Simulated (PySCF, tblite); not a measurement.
# C₃H₇Br: changes of charge

Aim: compute the changes of charge of C₃H₇Br (`CC(C)Br`).

Programs: tblite 0.8.0 and PySCF 2.14.0, with routines of our own; each step states its level. All values are computed. Atoms count from 0.

### Step 1. The starting structure

11 atoms, charge 0, multiplicity 1; geometry from: start built from the parent or by distance geometry.

### Step 2. Relaxing the molecule with GFN2-xTB

What the job is given:

```
{"job": {"kind": "relax", "xc": "GFN2-xTB", "basis": "xTB"}, "charge": 0, "multiplicity": 1}
C     -1.081200    -0.635300     0.174200
C     -0.190000     0.544800    -0.193100
C      1.277800     0.044800    -0.074900
Br    -0.512000     2.108400     0.880500
H     -1.034400    -0.896000     1.266600
H     -0.745800    -1.463900    -0.486100
H     -2.123200    -0.292700    -0.129400
H     -0.371100     0.754000    -1.246100
H      1.625300     0.078100     0.968000
H      1.319300    -0.983500    -0.492500
H      1.846200     0.746700    -0.719100
```

On the command line:

```
OMP_NUM_THREADS=1 python redox_run.py task.json out
```

This one command runs all jobs of the session in turn.

Log:

```text
step      E/eV     max force
  0    -382.75040    2.107
  1    -382.90344    0.903
  2    -382.98063    0.571
  3    -383.00178    0.508
  4    -383.03411    0.490
  5    -383.05625    0.415
  6    -383.06778    0.251
  7    -383.07238    0.220
  8    -383.07562    0.197
  9    -383.07848    0.161
 10    -383.08146    0.151
 11    -383.08468    0.178
 12    -383.08813    0.227
 13    -383.09119    0.161
 14    -383.09330    0.137
 15    -383.09482    0.112
 16    -383.09639    0.150
 17    -383.09805    0.136
 18    -383.09965    0.115
 19    -383.10139    0.130
 20    -383.10387    0.208
 21    -383.10792    0.320
 22    -383.11336    0.336
 23    -383.11750    0.197
 24    -383.11897    0.083
 25    -383.11952    0.065
 26    -383.12002    0.082
 27    -383.12039    0.071
 28    -383.12064    0.041
 29    -383.12087    0.048
 30    -383.12120    0.084
 31    -383.12168    0.103
 32    -383.12212    0.075
 33    -383.12235    0.037
 34    -383.12246    0.039
 35    -383.12258    0.038
 36    -383.12270    0.042
 37    -383.12278    0.022
 38    -383.12282    0.016
 39    -383.12283    0.012
 40    -383.12286    0.016
 41    -383.12288    0.014
 42    -383.12291    0.014
 43    -383.12293    0.015
 44    -383.12296    0.018
 45    -383.12299    0.019
 46    -383.12304    0.021
 47    -383.12311    0.022
 48    -383.12317    0.018
 49    -383.12322    0.020
 50    -383.12326    0.019
 51    -383.12329    0.018
 52    -383.12333    0.020
 53    -383.12337    0.019
 54    -383.12340    0.012
 55    -383.12341    0.010
 56    -383.12342    0.010
```

Along the way: (not every step is listed)

| step | energy from step 0 (eV) | largest force (eV/Å) |
| --- | --- | --- |
| 0 | 0.0000 | 2.1067 |
| 1 | -0.1530 | 0.9026 |
| 2 | -0.2302 | 0.5706 |
| 3 | -0.2514 | 0.5077 |
| 4 | -0.2837 | 0.4897 |
| 5 | -0.3058 | 0.4152 |
| 6 | -0.3174 | 0.2513 |
| 7 | -0.3220 | 0.2196 |
| 8 | -0.3252 | 0.1967 |
| 12 | -0.3377 | 0.2268 |
| 16 | -0.3460 | 0.1497 |
| 20 | -0.3535 | 0.2080 |
| 24 | -0.3686 | 0.0833 |
| 28 | -0.3702 | 0.0406 |
| 32 | -0.3717 | 0.0746 |
| 36 | -0.3723 | 0.0421 |
| 40 | -0.3725 | 0.0160 |
| 44 | -0.3726 | 0.0176 |
| 48 | -0.3728 | 0.0181 |
| 51 | -0.3729 | 0.0181 |
| 52 | -0.3729 | 0.0204 |
| 53 | -0.3730 | 0.0190 |
| 54 | -0.3730 | 0.0119 |
| 55 | -0.3730 | 0.0103 |
| 56 | -0.3730 | 0.0098 |

Close pairs (by a distance rule), those that changed most:

| bond | before (Å) | after (Å) | change (Å) |
| --- | --- | --- | --- |
| C1–Br3 | 1.924 | 1.983 | +0.059 |
| C0–H6 | 1.138 | 1.088 | -0.050 |
| C1–C2 | 1.555 | 1.516 | -0.040 |
| C0–H4 | 1.124 | 1.088 | -0.036 |
| C0–H5 | 1.111 | 1.089 | -0.022 |
| C2–H9 | 1.111 | 1.089 | -0.021 |
| C2–H10 | 1.109 | 1.088 | -0.021 |
| C2–H8 | 1.100 | 1.089 | -0.011 |

The final coordinates are the input of the step that follows.

### Step 3. Vibrational analysis with GFN2-xTB

What the job is given:

```
{"job": {"kind": "ir", "xc": "GFN2-xTB", "basis": "xTB"}, "charge": 0, "multiplicity": 1}
C     -1.121500    -0.617761     0.186819
C     -0.162952     0.456531    -0.285920
C      1.291189     0.073068    -0.097424
Br    -0.523871     2.124727     0.722678
H     -0.950901    -0.845892     1.237371
H     -0.967470    -1.524906    -0.395904
H     -2.154867    -0.299150     0.066256
H     -0.360785     0.724170    -1.326229
H      1.499718    -0.142975     0.949050
H      1.510735    -0.816883    -0.685731
H      1.951552     0.874413    -0.422895
```

Log:

```text
mode    cm-1     km/mol
  1     219.3      0.01
  2     240.8      0.15
  3     276.7      1.56
  4     279.2      2.93
  5     403.0      0.81
  6     527.1      8.66
  7     926.4      1.12
  8     951.1      0.76
  9     978.3      0.38
 10    1073.3      8.08
 11    1150.8      4.82
 12    1162.4     29.78
 13    1236.8     65.19
 14    1300.2      4.69
 15    1409.2     19.83
 16    1420.0     14.80
 17    1480.4      2.97
 18    1484.9      0.17
 19    1489.0     10.51
 20    1496.1      6.32
 21    2955.8     12.42
 22    3017.9      0.57
 23    3022.6     46.80
 24    3029.7      4.11
 25    3034.9     25.86
 26    3037.8     18.53
 27    3039.6     10.17
ZPE 243.100  H(298)-E 260.106  G(298)-E 165.784 kJ/mol  S 316.35 J/(mol K)
```

The strongest bands and the atoms that carry them (share of the mass-weighted mode):

| cm⁻¹ | km/mol | atoms |
| --- | --- | --- |
| 1162 | 29.8 | C1 30 %, C0 11 %, C2 10 % |
| 1237 | 65.2 | H7 66 %, C1 12 % |
| 1409 | 19.8 | H4 14 %, H5 14 %, H6 14 %, H8 13 % |
| 1420 | 14.8 | H9 15 %, H8 15 %, H10 14 %, H5 13 % |
| 2956 | 12.4 | H7 92 % |
| 3023 | 46.8 | H5 51 %, H9 39 % |
| 3035 | 25.9 | H4 55 %, H8 29 % |
| 3038 | 18.5 | H10 73 %, H6 14 % |

### Step 4. Optimising the geometry at PBE0-D3(BJ)/def2-SVP

Settings changed since step 3:

```diff
@@ -1,2 +1,2 @@
-{"job": {"kind": "ir", "xc": "GFN2-xTB", "basis": "xTB"}, "charge": 0, "multiplicity": 1}
+{"job": {"xc": "PBE0", "basis": "def2-SVP", "d3": "d3bj", "grid": 1, "kind": "geom"}, "charge": 0, "multiplicity": 1}
 C     -1.121500    -0.617761     0.186819
```

Log:

```text
step   0  E = -2691.86175934  max force = 0.009783
step   1  E = -2691.86248680  max force = 0.002439
step   2  E = -2691.86250075  max force = 0.000145
optimisation converged
```

Wall time 13 s (1 thread of Arm Neoverse V1, shared host); peak memory 0.45 GiB.

Relaxation path:

| step | energy from step 0 (eV) | largest force component (eV/Å) |
| --- | --- | --- |
| 0 | 0.0000 | 0.5031 |
| 1 | -0.0198 | 0.1254 |
| 2 | -0.0202 | 0.0075 |

Close pairs (by a distance rule), those that changed most:

| bond | before (Å) | after (Å) | change (Å) |
| --- | --- | --- | --- |
| C0–H5 | 1.089 | 1.103 | +0.014 |
| C2–H9 | 1.089 | 1.103 | +0.014 |
| C0–H4 | 1.088 | 1.101 | +0.012 |
| C2–H8 | 1.089 | 1.101 | +0.012 |
| C1–Br3 | 1.983 | 1.971 | -0.012 |
| C0–H6 | 1.088 | 1.099 | +0.011 |
| C2–H10 | 1.088 | 1.099 | +0.011 |
| C1–H7 | 1.092 | 1.099 | +0.007 |

The final coordinates are the input of the step that follows.

| at the end point | value |
| --- | --- |
| point group (found at 0.08 Å tolerance) | Cs |
| rotational constants (GHz, main isotopes) | 8.060, 2.912, 2.293 |
| dipole moment (D) | 2.14 |

### Step 5. Harmonic vibrations (C₃H₇Br): PBE0-D3(BJ)/def2-SVP

What the job is given:

```
{"job": {"xc": "PBE0", "basis": "def2-SVP", "d3": "d3bj", "grid": 2, "kind": "hessian"}, "charge": 0, "multiplicity": 1}
C     -1.131221    -0.606608     0.188086
C     -0.158521     0.457342    -0.269960
C      1.293741     0.067664    -0.104895
Br    -0.501136     2.124355     0.723884
H     -0.976336    -0.848749     1.250487
H     -0.973419    -1.525880    -0.400563
H     -2.173903    -0.286549     0.054891
H     -0.363307     0.740748    -1.312092
H      1.523124    -0.154831     0.948290
H      1.501587    -0.836882    -0.700740
H      1.967744     0.866489    -0.443925
```

Log:

```text
coarse grid: 40176 points
cycle   1  E = -2691.8397882829  dE = -9.494e-01  |g| = 2.839e-01  |ddm| = 3.095e+00
cycle   2  E = -2691.8420626988  dE = -2.274e-03  |g| = 2.829e-01  |ddm| = 6.184e-01
cycle   3  E = -2691.8622990981  dE = -2.024e-02  |g| = 3.102e-02  |ddm| = 2.733e-01
cycle   4  E = -2691.8624402135  dE = -1.411e-04  |g| = 1.515e-02  |ddm| = 4.079e-02
cycle   5  E = -2691.8624944417  dE = -5.423e-05  |g| = 4.579e-03  |ddm| = 1.964e-02
cycle   6  E = -2691.8625005977  dE = -6.156e-06  |g| = 8.380e-04  |ddm| = 6.956e-03
final grid: 84304 points
cycle   7  E = -2691.8625071328  dE = -9.427e-10  |g| = 8.893e-04  |ddm| = 2.379e-03
cycle   8  E = -2691.8625070455  dE =  8.735e-08  |g| = 1.079e-03  |ddm| = 2.302e-03
cycle   9  E = -2691.8625072844  dE = -2.389e-07  |g| = 1.414e-04  |ddm| = 1.255e-03
cycle  10  E = -2691.8625072894  dE = -5.023e-09  |g| = 1.116e-05  |ddm| = 1.440e-04
cycle  11  E = -2691.8625072894  dE = -3.092e-11  |g| = 1.724e-06  |ddm| = 1.510e-05
converged SCF energy = -2691.8625072894

mode    cm-1
  1     255.2
  2     271.8
  3     291.1
  4     306.3
  5     408.2
  6     560.2
  7     913.8
  8     933.3
  9     951.7
 10    1053.0
 11    1163.3
 12    1175.7
 13    1247.0
 14    1342.3
 15    1395.6
 16    1398.4
 17    1450.5
 18    1455.0
 19    1461.7
 20    1476.6
 21    3051.1
 22    3054.4
 23    3124.4
 24    3145.0
 25    3150.2
 26    3173.0
 27    3175.2
ZPE 247.532  H(298)-E 264.107  G(298)-E 170.770 kJ/mol  S 313.06 J/(mol K)
```

Run time: 2.8 min. Hardware: 1 thread of Arm Neoverse V1, shared host; peak memory 1.7 GiB.

Zero-point energy 247.53 kJ/mol (xTB gave 243.10).

### Step 6. Single point (C₃H₇Br): wB97X-D3(BJ)/ma-def2-TZVP

Geometry: PBE0-D3(BJ)/def2-SVP.

Settings changed since step 5:

```diff
@@ -1,2 +1,2 @@
-{"job": {"xc": "PBE0", "basis": "def2-SVP", "d3": "d3bj", "grid": 2, "kind": "hessian"}, "charge": 0, "multiplicity": 1}
+{"job": {"kind": "sp", "xc": "wB97X", "basis": "ma-def2-TZVP", "d3": "d3bj", "grid": 2}, "charge": 0, "multiplicity": 1}
 C     -1.131221    -0.606608     0.188086
```

Log:

```text
coarse grid: 40176 points
cycle   1  E = -2692.6999060363  dE = -7.648e-01  |g| = 3.666e-01  |ddm| = 2.239e+00
cycle   2  E = -2692.7159741159  dE = -1.607e-02  |g| = 2.686e-01  |ddm| = 4.885e-01
cycle   3  E = -2692.7308442660  dE = -1.487e-02  |g| = 5.017e-02  |ddm| = 1.889e-01
cycle   4  E = -2692.7314287791  dE = -5.845e-04  |g| = 1.696e-02  |ddm| = 4.720e-02
cycle   5  E = -2692.7315046594  dE = -7.588e-05  |g| = 3.645e-03  |ddm| = 2.470e-02
cycle   6  E = -2692.7315102166  dE = -5.557e-06  |g| = 1.305e-03  |ddm| = 7.294e-03
final grid: 84304 points
cycle   7  E = -2692.7314991908  dE = -6.672e-07  |g| = 9.513e-04  |ddm| = 4.337e-03
cycle   8  E = -2692.7314993172  dE = -1.263e-07  |g| = 8.409e-04  |ddm| = 1.556e-03
cycle   9  E = -2692.7314994172  dE = -1.000e-07  |g| = 9.181e-05  |ddm| = 6.733e-04
cycle  10  E = -2692.7314994254  dE = -8.219e-09  |g| = 6.209e-05  |ddm| = 5.274e-04
converged SCF energy = -2692.7314994254
```

It took 10 s on 1 thread of Arm Neoverse V1, shared host; peak memory 0.77 GiB.

### Step 7. Single point (C3H7Br+ (doublet)): wB97X-D3(BJ)/ma-def2-TZVP

Geometry: PBE0-D3(BJ)/def2-SVP, that of another charge or spin state.

Settings changed since step 6:

```diff
@@ -1,2 +1,2 @@
-{"job": {"kind": "sp", "xc": "wB97X", "basis": "ma-def2-TZVP", "d3": "d3bj", "grid": 2}, "charge": 0, "multiplicity": 1}
+{"job": {"kind": "sp", "xc": "wB97X", "basis": "ma-def2-TZVP", "d3": "d3bj", "grid": 2}, "charge": 1, "multiplicity": 2}
 C     -1.131221    -0.606608     0.188086
```

Log:

```text
final grid: 84304 points
cycle   1  E = -2692.3410224794  dE = -3.983e-02  |g| = 1.921e-01  |ddm| = 5.610e-01
cycle   2  E = -2692.3473774131  dE = -6.355e-03  |g| = 1.602e-01  |ddm| = 2.647e-01
cycle   3  E = -2692.3522769758  dE = -4.900e-03  |g| = 1.107e-02  |ddm| = 9.403e-02
cycle   4  E = -2692.3524063058  dE = -1.293e-04  |g| = 5.107e-03  |ddm| = 1.674e-02
cycle   5  E = -2692.3524553108  dE = -4.901e-05  |g| = 2.716e-03  |ddm| = 1.000e-02
cycle   6  E = -2692.3524779942  dE = -2.268e-05  |g| = 1.071e-03  |ddm| = 7.271e-03
cycle   7  E = -2692.3524828386  dE = -4.844e-06  |g| = 4.444e-04  |ddm| = 3.726e-03
cycle   8  E = -2692.3524836334  dE = -7.947e-07  |g| = 1.667e-04  |ddm| = 1.705e-03
cycle   9  E = -2692.3524837716  dE = -1.382e-07  |g| = 9.226e-05  |ddm| = 5.832e-04
cycle  10  E = -2692.3524838153  dE = -4.371e-08  |g| = 4.725e-05  |ddm| = 3.374e-04
cycle  11  E = -2692.3524838304  dE = -1.512e-08  |g| = 1.542e-05  |ddm| = 2.676e-04
cycle  12  E = -2692.3524838320  dE = -1.629e-09  |g| = 1.259e-05  |ddm| = 7.154e-05
converged SCF energy = -2692.3524838320
```

It took 23 s on 1 thread of Arm Neoverse V1, shared host; peak memory 0.8 GiB.

### Step 8. Geometry optimisation with GFN2-xTB

This step treats C3H7Br+ (doublet), labelled `CC(C)[Br+]` (the label fixes atoms and charge, not where charge and spin sit).

What the job is given:

```
{"job": {"kind": "relax", "xc": "GFN2-xTB", "basis": "xTB"}, "charge": 1, "multiplicity": 2}
C     -1.115000    -0.612700     0.182800
C     -0.169300     0.466000    -0.293000
C      1.311200     0.060100    -0.101700
Br    -0.503600     2.139000     0.703300
H     -0.979600    -0.852600     1.261800
H     -0.984400    -1.527600    -0.409300
H     -2.173500    -0.280700     0.043900
H     -0.351900     0.749800    -1.307100
H      1.532100    -0.161700     0.947100
H      1.492200    -0.839600    -0.695400
H      1.960800     0.862500    -0.450800
```

Log:

```text
step      E/eV     max force
  0    -368.55936    2.123
  1    -368.63802    0.848
  2    -368.66434    0.584
  3    -368.67420    0.524
  4    -368.68896    0.207
  5    -368.69216    0.179
  6    -368.69613    0.170
  7    -368.69889    0.148
  8    -368.70192    0.151
  9    -368.70459    0.170
 10    -368.70679    0.138
 11    -368.70773    0.071
 12    -368.70811    0.061
 13    -368.70841    0.050
 14    -368.70875    0.075
 15    -368.70900    0.057
 16    -368.70910    0.022
 17    -368.70913    0.019
 18    -368.70917    0.025
 19    -368.70921    0.029
 20    -368.70925    0.027
 21    -368.70928    0.016
 22    -368.70930    0.014
 23    -368.70932    0.019
 24    -368.70934    0.017
 25    -368.70936    0.012
 26    -368.70937    0.007
```

Step by step:

| step | energy from step 0 (eV) | largest force (eV/Å) |
| --- | --- | --- |
| 0 | 0.0000 | 2.1232 |
| 1 | -0.0787 | 0.8480 |
| 2 | -0.1050 | 0.5844 |
| 3 | -0.1148 | 0.5237 |
| 4 | -0.1296 | 0.2071 |
| 5 | -0.1328 | 0.1787 |
| 6 | -0.1368 | 0.1699 |
| 7 | -0.1395 | 0.1484 |
| 8 | -0.1426 | 0.1512 |
| 9 | -0.1452 | 0.1697 |
| 10 | -0.1474 | 0.1375 |
| 11 | -0.1484 | 0.0713 |
| 12 | -0.1487 | 0.0607 |
| 13 | -0.1490 | 0.0505 |
| 14 | -0.1494 | 0.0746 |
| 15 | -0.1496 | 0.0574 |
| 16 | -0.1497 | 0.0218 |
| 17 | -0.1498 | 0.0189 |
| 18 | -0.1498 | 0.0253 |
| 19 | -0.1498 | 0.0293 |
| 20 | -0.1499 | 0.0266 |
| 21 | -0.1499 | 0.0158 |
| 22 | -0.1499 | 0.0140 |
| 23 | -0.1500 | 0.0193 |
| 24 | -0.1500 | 0.0169 |
| 25 | -0.1500 | 0.0117 |
| 26 | -0.1500 | 0.0067 |

Close pairs (by a distance rule), those that changed most:

| bond | before (Å) | after (Å) | change (Å) |
| --- | --- | --- | --- |
| C1–C2 | 1.547 | 1.501 | -0.046 |
| C1–H7 | 1.069 | 1.112 | +0.044 |
| C1–Br3 | 1.976 | 2.017 | +0.041 |
| C0–H6 | 1.118 | 1.090 | -0.028 |
| C0–H4 | 1.114 | 1.095 | -0.019 |
| C0–C1 | 1.511 | 1.501 | -0.011 |
| C0–H5 | 1.098 | 1.090 | -0.008 |
| C2–H9 | 1.093 | 1.090 | -0.003 |

The final coordinates are the input of the step that follows.

### Step 9. Harmonic vibrations with GFN2-xTB

What the job is given:

```
{"job": {"kind": "ir", "xc": "GFN2-xTB", "basis": "xTB"}, "charge": 1, "multiplicity": 2}
C     -1.149708    -0.615511     0.179306
C     -0.138397     0.429096    -0.192619
C      1.315451     0.064756    -0.115649
Br    -0.529608     2.215707     0.657813
H     -1.048140    -0.893827     1.233245
H     -0.986381    -1.512575    -0.417888
H     -2.177103    -0.279200     0.040768
H     -0.343330     0.715551    -1.247758
H      1.603781    -0.159705     0.916383
H      1.501567    -0.827088    -0.714024
H      1.971069     0.865235    -0.458043
```

Log:

```text
mode    cm-1     km/mol
  1     165.5      1.10
  2     208.5      1.72
  3     265.5      0.88
  4     270.8      6.31
  5     390.9      7.94
  6     429.2      2.65
  7     875.9      5.55
  8     900.6      3.36
  9     945.0      6.54
 10     952.9     12.70
 11    1001.8      0.06
 12    1047.3      1.85
 13    1116.1     50.62
 14    1145.0    150.07
 15    1300.1     58.81
 16    1326.1     92.48
 17    1326.9    223.22
 18    1378.6     53.11
 19    1397.0     17.48
 20    1416.0     29.46
 21    2692.3     47.87
 22    2945.7     92.69
 23    2956.1     76.61
 24    3021.0    109.68
 25    3023.3      0.60
 26    3026.9     26.94
 27    3029.2     30.05
ZPE 230.605  H(298)-E 248.544  G(298)-E 150.524 kJ/mol  S 328.76 J/(mol K)
```

The strongest bands and the atoms that carry them (share of the mass-weighted mode):

| cm⁻¹ | km/mol | atoms |
| --- | --- | --- |
| 1145 | 150.1 | C1 49 %, C2 16 %, C0 16 % |
| 1300 | 58.8 | H4 23 %, H8 22 %, H5 15 %, H9 15 % |
| 1326 | 92.5 | H9 24 %, H5 23 %, H8 22 %, H4 21 % |
| 1327 | 223.2 | H10 17 %, H6 17 %, H4 17 %, H8 17 % |
| 1379 | 53.1 | H10 22 %, H6 22 %, H4 19 %, H8 19 % |
| 2946 | 92.7 | H8 47 %, H4 45 % |
| 2956 | 76.6 | H4 46 %, H8 45 % |
| 3021 | 109.7 | H10 39 %, H6 36 %, H9 10 % |

### Step 10. Optimising the geometry at PBE0-D3(BJ)/def2-SVP

This step treats C₃H₇Br+ (doublet), labelled `CC(C)[Br+]` (the label fixes atoms and charge, not where charge and spin sit).

Settings changed since step 9:

```diff
@@ -1,2 +1,2 @@
-{"job": {"kind": "ir", "xc": "GFN2-xTB", "basis": "xTB"}, "charge": 1, "multiplicity": 2}
+{"job": {"xc": "PBE0", "basis": "def2-SVP", "d3": "d3bj", "grid": 1, "kind": "geom"}, "charge": 1, "multiplicity": 2}
 C     -1.149708    -0.615511     0.179306
```

Log:

```text
step   0  E = -2691.48963214  max force = 0.013704
step   1  E = -2691.49260502  max force = 0.006457
step   2  E = -2691.49288690  max force = 0.001820
step   3  E = -2691.49294986  max force = 0.001578
step   4  E = -2691.49299712  max force = 0.000978
step   5  E = -2691.49301800  max force = 0.000627
step   6  E = -2691.49302605  max force = 0.000902
step   7  E = -2691.49302878  max force = 0.000634
step   8  E = -2691.49302977  max force = 0.000277
optimisation converged
```

It took 65 s on 1 thread of Arm Neoverse V1, shared host; peak memory 0.49 GiB.

Relaxation path:

| step | energy from step 0 (eV) | largest force component (eV/Å) |
| --- | --- | --- |
| 0 | 0.0000 | 0.7047 |
| 1 | -0.0809 | 0.3320 |
| 2 | -0.0886 | 0.0936 |
| 3 | -0.0903 | 0.0811 |
| 4 | -0.0916 | 0.0503 |
| 5 | -0.0921 | 0.0322 |
| 6 | -0.0924 | 0.0464 |
| 7 | -0.0924 | 0.0326 |
| 8 | -0.0925 | 0.0142 |

Close pairs (by a distance rule), those that changed most:

| bond | before (Å) | after (Å) | change (Å) |
| --- | --- | --- | --- |
| C1–Br3 | 2.017 | 1.972 | -0.045 |
| C1–H7 | 1.112 | 1.133 | +0.020 |
| C0–H5 | 1.090 | 1.102 | +0.012 |
| C2–H9 | 1.090 | 1.102 | +0.012 |
| C0–H6 | 1.090 | 1.098 | +0.008 |
| C2–H10 | 1.090 | 1.098 | +0.008 |
| C0–H4 | 1.095 | 1.102 | +0.007 |
| C2–H8 | 1.095 | 1.102 | +0.007 |

The next job starts from the end point, and lists it.

| at the end point | value |
| --- | --- |
| point group (found at 0.08 Å tolerance) | Cs |
| rotational constants (GHz, main isotopes) | 7.952, 2.856, 2.225 |
| ⟨S²⟩ | 0.753 |

### Step 11. Harmonic vibrations (C₃H₇Br+ (doublet), CC(C)[Br+]): PBE0-D3(BJ)/def2-SVP

What the job is given:

```
{"job": {"xc": "PBE0", "basis": "def2-SVP", "d3": "d3bj", "grid": 2, "kind": "hessian"}, "charge": 1, "multiplicity": 2}
C     -1.156181    -0.586039     0.266792
C     -0.131572     0.370933    -0.276240
C      1.325477     0.074495    -0.053503
Br    -0.581469     2.250924     0.113988
H     -1.040285    -0.702417     1.356255
H     -0.962911    -1.567733    -0.194837
H     -2.189154    -0.292984     0.038018
H     -0.320365     0.544366    -1.379628
H      1.543729    -0.015502     1.022690
H      1.534635    -0.902604    -0.517955
H      1.994405     0.821088    -0.501141
```

Log:

```text
coarse grid: 40176 points
cycle   1  E = -2691.4546276443  dE = -5.609e-01  |g| = 2.681e-01  |ddm| = 2.257e+00
cycle   2  E = -2691.4474027245  dE =  7.225e-03  |g| = 3.012e-01  |ddm| = 6.942e-01
cycle   3  E = -2691.4924570765  dE = -4.505e-02  |g| = 2.538e-02  |ddm| = 3.531e-01
cycle   4  E = -2691.4926433200  dE = -1.862e-04  |g| = 2.161e-02  |ddm| = 6.197e-02
cycle   5  E = -2691.4929649543  dE = -3.216e-04  |g| = 8.119e-03  |ddm| = 3.350e-02
cycle   6  E = -2691.4930138133  dE = -4.886e-05  |g| = 2.983e-03  |ddm| = 1.340e-02
cycle   7  E = -2691.4930268819  dE = -1.307e-05  |g| = 1.067e-03  |ddm| = 9.167e-03
cycle   8  E = -2691.4930294100  dE = -2.528e-06  |g| = 3.103e-04  |ddm| = 5.203e-03
final grid: 84304 points
cycle   9  E = -2691.4930210771  dE = -2.178e-07  |g| = 2.831e-04  |ddm| = 1.358e-03
cycle  10  E = -2691.4930211197  dE = -4.260e-08  |g| = 3.694e-04  |ddm| = 8.700e-04
cycle  11  E = -2691.4930212034  dE = -8.370e-08  |g| = 8.670e-05  |ddm| = 4.279e-04
cycle  12  E = -2691.4930212228  dE = -1.946e-08  |g| = 7.071e-05  |ddm| = 3.151e-04
cycle  13  E = -2691.4930212402  dE = -1.739e-08  |g| = 1.124e-05  |ddm| = 5.603e-04
cycle  14  E = -2691.4930212404  dE = -2.151e-10  |g| = 3.205e-06  |ddm| = 4.907e-05
cycle  15  E = -2691.4930212404  dE = -3.411e-11  |g| = 1.735e-06  |ddm| = 1.365e-05
converged SCF energy = -2691.4930212404

mode    cm-1
  1     212.4
  2     234.1
  3     277.9
  4     290.2
  5     340.0
  6     430.8
  7     865.4
  8     894.6
  9     896.7
 10     930.1
 11    1051.1
 12    1080.4
 13    1162.6
 14    1174.1
 15    1359.6
 16    1386.7
 17    1407.5
 18    1422.9
 19    1442.8
 20    1451.2
 21    2751.3
 22    3056.1
 23    3062.6
 24    3153.5
 25    3159.0
 26    3191.1
 27    3192.4
ZPE 238.519  H(298)-E 256.160  G(298)-E 159.032 kJ/mol  S 325.77 J/(mol K)
```

Run time: 5.1 min. Hardware: 1 thread of Arm Neoverse V1, shared host; peak memory 1.8 GiB.

Zero-point energy 238.52 kJ/mol (xTB gave 230.60).

[end of part 1 of 3]
